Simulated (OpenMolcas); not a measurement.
# C2HF5 (pentafluoroethane): a chain of runs

Wanted: a series of 14 runs (HF/ANO-S-VDZ, CASSCF(6,5)/ANO-S-VDZ, CASPT2(6,5)/ANO-S-VDZ) of C2HF5. 

Program for the calculation: OpenMolcas 26.06.

## (1) The system as given

C2HF5 has 8 atoms, charge 0, and is taken as a singlet. As SMILES, `FC(F)C(F)(F)F`. The coordinates come from a GFN2-xTB relaxation.

Bond lengths: F1–C2 1.341 Å, C2–F3 1.341 Å, C2–C4 1.550 Å, C4–F5 1.334 Å, C4–F6 1.325 Å, C4–F7 1.334 Å, C2–H8 1.102 Å. Some angles: F1–C2–F3 108.0°, F1–C2–C4 109.7°, F3–C2–C4 109.7°, C2–C4–F5 110.1°, C2–C4–F6 112.8°, C2–C4–F7 110.0°, F5–C4–F6 108.2°, F5–C4–F7 107.4°, F6–C4–F7 108.2°, F1–C2–H8 109.4°.

## (2) A single-point energy at HF/ANO-S-VDZ (run 1)

The input, input.xyz:

```xyz
8

F      1.111760    -0.580760     1.240610
C      0.193170    -0.718670     0.273600
F     -0.896810    -1.282920     0.814030
C     -0.170680     0.672970    -0.304410
F      0.911050     1.244380    -0.836940
F     -0.664850     1.495760     0.609630
F     -1.074020     0.542040    -1.277650
H      0.590380    -1.372800    -0.518870
```

The input, step1.input:

```
>>> EXPORT MOLCAS_PRINT=2
&GATEWAY
Coord=input.xyz
Basis=ANO-S-VDZ
Group=NoSym
&SEWARD
&SCF
PrOrbitals=1 1
```

Launch:

```sh
$ export MOLCAS_MEM=1860
$ pymolcas step1.input > step1.log
```

The log of the run:

```text
--- Start Module: gateway ---
[...]
--- Stop Module: gateway /rc=_RC_ALL_IS_WELL_ ---
--- Start Module: seward ---
[...]
      Basis functions           65
--- Stop Module: seward /rc=_RC_ALL_IS_WELL_ ---
[...]
--- Start Module: scf ---
[...]
       Convergence after  11 Iterations
[...]
::    Total SCF energy                               -573.4010738147
[...]
      Total spin, S                                     0.0000000000
[...]
      Total electronic charge=   58.000000
      Total            charge=   -0.000000
[...]
      Dipole Moment (debye):
      Origin of the operator (angstrom)=   -0.0898    0.2085    0.0796
                   X=  8.7892E-01               Y= -1.6091E+00               Z= -1.4852E+00           Total=  2.3596E+00
      Quadrupole Moment (debye*angstrom):
[...]
--- Stop Module: scf /rc=_RC_ALL_IS_WELL_ ---
[...]
```

Wall time 3.3 s (1 thread of Arm Neoverse V2, shared host); peak memory 0.4 GiB.

## (3) The energy at CASSCF(6,5)/ANO-S-VDZ (run 2)

input.xyz is that of step 2.

The input, step2.input:

```
>>> EXPORT MOLCAS_PRINT=2

&gateway
 coord = input.xyz
 basis = ANO-S-VDZ
 group = NoSym

&seward

&rasscf
 fileorb = $CurrDir/step1.ScfOrb
 spin = 1
 nactel = 6 0 0
 inactive = 26
 ras2 = 5
 orblisting = Nothing
 orbappear = Compact
```

Launch:

```sh
$ export MOLCAS_MEM=1860
$ pymolcas step2.input > step2.log
```

The log of the run:

```text
--- Start Module: gateway ---
[...]
--- Stop Module: gateway /rc=_RC_ALL_IS_WELL_ ---
--- Start Module: seward ---
[...]
      Basis functions           65
--- Stop Module: seward /rc=_RC_ALL_IS_WELL_ ---
[...]
--- Start Module: rasscf ---
[...]
      Number of active orbitals                  5
[...]
      Spin quantum number                      0.0
[...]
      Active orbitals                            5
[...]
      Number of CSFs                            50
[...]
      Number of root(s) required                 1
[...]
      Convergence after 30 iterations
[...]
      printout of CI-coefficients larger than  0.05 for root  1
      energy=    -573.447627
      conf/sym  11111     Coeff  Weight
             1  22200  -0.98780 0.97575
             3  22020   0.08068 0.00651
            38  02202   0.10803 0.01167
      Natural orbitals and occupation numbers for root  1
      sym 1:   1.971042   1.997425   1.982686   0.019713   0.029134
      ************************************************************************************************************************
      *                                                    Final results                                                     *
[...]
::    RASSCF root number  1 Total energy:   -573.44762686
[...]
      Total electronic charge=   58.000000
      Total            charge=   -0.000000
[...]
      Dipole Moment (debye):
      Origin of the operator (angstrom)=   -0.0898    0.2085    0.0796
                   X=  6.5997E-01               Y= -1.7053E+00               Z= -1.3632E+00           Total=  2.2808E+00
      Quadrupole Moment (debye*angstrom):
[...]
--- Stop Module: rasscf /rc=_RC_ALL_IS_WELL_ ---
[...]
```

It took 6 s on 1 thread of Arm Neoverse V2, shared host; peak memory 0.4 GiB.

Runs 3 to 4 aren't shown in full; the table further down has their settings and results.

## (4) The energy at CASPT2(6,5)/ANO-S-VDZ (ipea shift 0.25 Eh, pt2 variant SS) (run 5)

input.xyz is that of step 3.

The input, step5.inp:

```
* C2HF5 CASPT2
&GATEWAY
Coord=input.xyz
Basis=ANO-S-VDZ
Group=NoSym
&SEWARD
&RASSCF
FileOrb=$CurrDir/step2.RasOrb
Spin=1
Nactel=6 0 0
Inactive=26
Ras2=5
OrbListing=Nothing
OrbAppear=Compact
&CASPT2
Imaginary=0.05
```

Launch:

```sh
$ export MOLCAS_MEM=1860
$ pymolcas step5.inp > step5.log
```

The log of the run:

```text
--- Start Module: gateway ---
[...]
--- Stop Module: gateway /rc=_RC_ALL_IS_WELL_ ---
[...]
      Basis functions           65
[...]
--- Start Module: rasscf ---
[...]
      Number of active orbitals                  5
[...]
      Spin quantum number                      0.0
[...]
      Active orbitals                            5
[...]
      Number of CSFs                            50
[...]
      Number of root(s) required                 1
[...]
      Convergence after  4 iterations
[...]
      printout of CI-coefficients larger than  0.05 for root  1
      energy=    -573.447627
      conf/sym  11111     Coeff  Weight
             1  22200  -0.98780 0.97575
             3  22020   0.08068 0.00651
            38  02202   0.10803 0.01167
      Natural orbitals and occupation numbers for root  1
      sym 1:   1.971042   1.997425   1.982685   0.019713   0.029134
      ************************************************************************************************************************
      *                                                    Final results                                                     *
[...]
::    RASSCF root number  1 Total energy:   -573.44762686
[...]
      Total electronic charge=   58.000000
      Total            charge=   -0.000000
[...]
      Dipole Moment (debye):
      Origin of the operator (angstrom)=   -0.0898    0.2085    0.0796
                   X=  6.5996E-01               Y= -1.7053E+00               Z= -1.3632E+00           Total=  2.2808E+00
      Quadrupole Moment (debye*angstrom):
[...]
--- Stop Module: rasscf /rc=_RC_ALL_IS_WELL_ ---
[...]
--- Start Module: caspt2 ---
[...]
      E2 (Variational):          -0.7169109999
      Total energy:            -574.1645378632
[...]
      Reference weight:           0.82670
[...]
::    CASPT2 Root  1     Total energy:   -574.16453786
[...]
--- Stop Module: caspt2 /rc=_RC_ALL_IS_WELL_ ---
[...]
```

It took 4.2 s on 1 thread of Arm Neoverse V2, shared host; peak memory 0.4 GiB.

Runs 6 to 13 aren't shown in full; the table further down has their settings and results.

## (5) The distorted shape: the energy at CASPT2(6,5)/ANO-S-VDZ (ipea shift 0.25 Eh, pt2 variant SS) (run 14)

The input, step14.inp:

```
* C2HF5 CASPT2

&GATEWAY
  Coord
  8
  angstrom
  F        1.853025      -1.814962      -0.130469
  C        0.934435      -1.952872      -1.097479
  F       -0.155545      -2.517122      -0.557049
  C        0.570585      -0.561232      -1.675489
  F        1.652315       0.010178      -2.208019
  F       -0.664850       1.495760       0.609630
  F       -0.332755      -0.692162      -2.648729
  H        1.331645      -2.607002      -1.889949
  Basis = ANO-S-VDZ
  Group = NoSym

&SEWARD

&RASSCF
  FileOrb = $CurrDir/step2.RasOrb
  Spin = 1
  Nactel = 6 0 0
  Inactive = 26
  Ras2 = 5
  OrbListing = Nothing
  OrbAppear = Compact

&CASPT2
  Imaginary = 0.5
```

Launch:

```sh
$ export MOLCAS_MEM=1860
$ pymolcas step14.inp > step14.log
```

The log of the run:

```text
--- Start Module: gateway ---
[...]
--- Stop Module: gateway /rc=_RC_ALL_IS_WELL_ ---
[...]
      Basis functions           65
[...]
--- Start Module: rasscf ---
[...]
      Number of active orbitals                  5
[...]
      Spin quantum number                      0.0
[...]
      Active orbitals                            5
[...]
      Number of CSFs                            50
[...]
      Number of root(s) required                 1
[...]
      Convergence after 18 iterations
[...]
      printout of CI-coefficients larger than  0.05 for root  1
      energy=    -573.164075
      conf/sym  11111     Coeff  Weight
             1  22200  -0.98762 0.97538
             3  22020   0.08077 0.00652
            38  02202   0.11334 0.01284
      Natural orbitals and occupation numbers for root  1
      sym 1:   1.969441   1.997292   1.983689   0.018840   0.030739
      ************************************************************************************************************************
      *                                                    Final results                                                     *
[...]
::    RASSCF root number  1 Total energy:   -573.16407497
[...]
      Total electronic charge=   58.000000
      Total            charge=   -0.000000
[...]
      Dipole Moment (debye):
      Origin of the operator (angstrom)=    0.5341   -0.8303   -1.0744
                   X=  3.6660E+00               Y= -6.7784E+00               Z= -6.7952E+00           Total=  1.0274E+01
      Quadrupole Moment (debye*angstrom):
[...]
--- Stop Module: rasscf /rc=_RC_ALL_IS_WELL_ ---
[...]
--- Start Module: caspt2 ---
[...]
      E2 (Variational):          -0.8196573656
      Total energy:            -573.9837323310
[...]
      Reference weight:           0.78718
[...]
::    CASPT2 Root  1     Total energy:   -573.98373233
[...]
--- Stop Module: caspt2 /rc=_RC_ALL_IS_WELL_ ---
[...]
```

Wall time 5.4 s (1 thread of Arm Neoverse V2, shared host); peak memory 0.4 GiB.

## (6) Overview of the runs

| run | level | imaginary shift | active rule | partner | energy (Eh) | dipole moment (D) of the reference | wall time |
| --- | --- | --- | --- | --- | --- | --- | --- |
| 1 | HF/ANO-S-VDZ | – | – | base | -573.401074 | 2.36 | 3.3 s |
| 2 | CASSCF(6,5)/ANO-S-VDZ | – | frontier window | base | -573.447627 | 2.28 | 6 s |
| 3 | CASPT2(6,5)/ANO-S-VDZ (ipea shift 0.25 Eh, pt2 variant SS) | 0 | frontier window | base | -574.164538 | 2.28 | 3.9 s |
| 4 | CASPT2(6,5)/ANO-S-VDZ (ipea shift 0.25 Eh, pt2 variant SS) | 0 | frontier window | C4–F6 3.31 Å | – | – | 5.7 s |
| 5 | CASPT2(6,5)/ANO-S-VDZ (ipea shift 0.25 Eh, pt2 variant SS) | 0.05 | frontier window | base | -574.164538 | 2.28 | 4.2 s |
| 6 | CASPT2(6,5)/ANO-S-VDZ (ipea shift 0.25 Eh, pt2 variant SS) | 0.05 | frontier window | C4–F6 3.31 Å | – | – | 5.7 s |
| 7 | CASPT2(6,5)/ANO-S-VDZ (ipea shift 0.25 Eh, pt2 variant SS) | 0.1 | frontier window | base | -574.164537 | 2.28 | 4.2 s |
| 8 | CASPT2(6,5)/ANO-S-VDZ (ipea shift 0.25 Eh, pt2 variant SS) | 0.1 | frontier window | C4–F6 3.31 Å | – | – | 5.7 s |
| 9 | CASPT2(6,5)/ANO-S-VDZ (ipea shift 0.25 Eh, pt2 variant SS) | 0.2 | frontier window | base | -574.164525 | 2.28 | 4.2 s |
| 10 | CASPT2(6,5)/ANO-S-VDZ (ipea shift 0.25 Eh, pt2 variant SS) | 0.2 | frontier window | C4–F6 3.31 Å | – | – | 6 s |
| 11 | CASPT2(6,5)/ANO-S-VDZ (ipea shift 0.25 Eh, pt2 variant SS) | 0.3 | frontier window | base | -574.164475 | 2.28 | 4.2 s |
| 12 | CASPT2(6,5)/ANO-S-VDZ (ipea shift 0.25 Eh, pt2 variant SS) | 0.3 | frontier window | C4–F6 3.31 Å | – | – | 6 s |
| 13 | CASPT2(6,5)/ANO-S-VDZ (ipea shift 0.25 Eh, pt2 variant SS) | 0.5 | frontier window | base | -574.164074 | 2.28 | 4.2 s |
| 14 | CASPT2(6,5)/ANO-S-VDZ (ipea shift 0.25 Eh, pt2 variant SS) | 0.5 | frontier window | C4–F6 3.31 Å | – | – | 5.4 s |

## (7) Summary of results

```
                                                     quantity          value
                  run 13, CASPT2(6,5)/ANO-S-VDZ: total energy  -574.16407 Eh
run 13, CASPT2(6,5)/ANO-S-VDZ: dipole moment (CASSCF density)         2.28 D
```

In words: Below the HF energy at the same shape and in the same basis (ANO-S-VDZ): CASSCF(6,5) -46.6 mEh; CASPT2(6,5) -763.0 mEh. Active-space methods hold only the correlation inside their space unless a perturbation or CI step follows. All runs together took 69 s, the longest 6 s. 6 of the 14 runs ended normally but are set aside, since settings or state are in doubt.
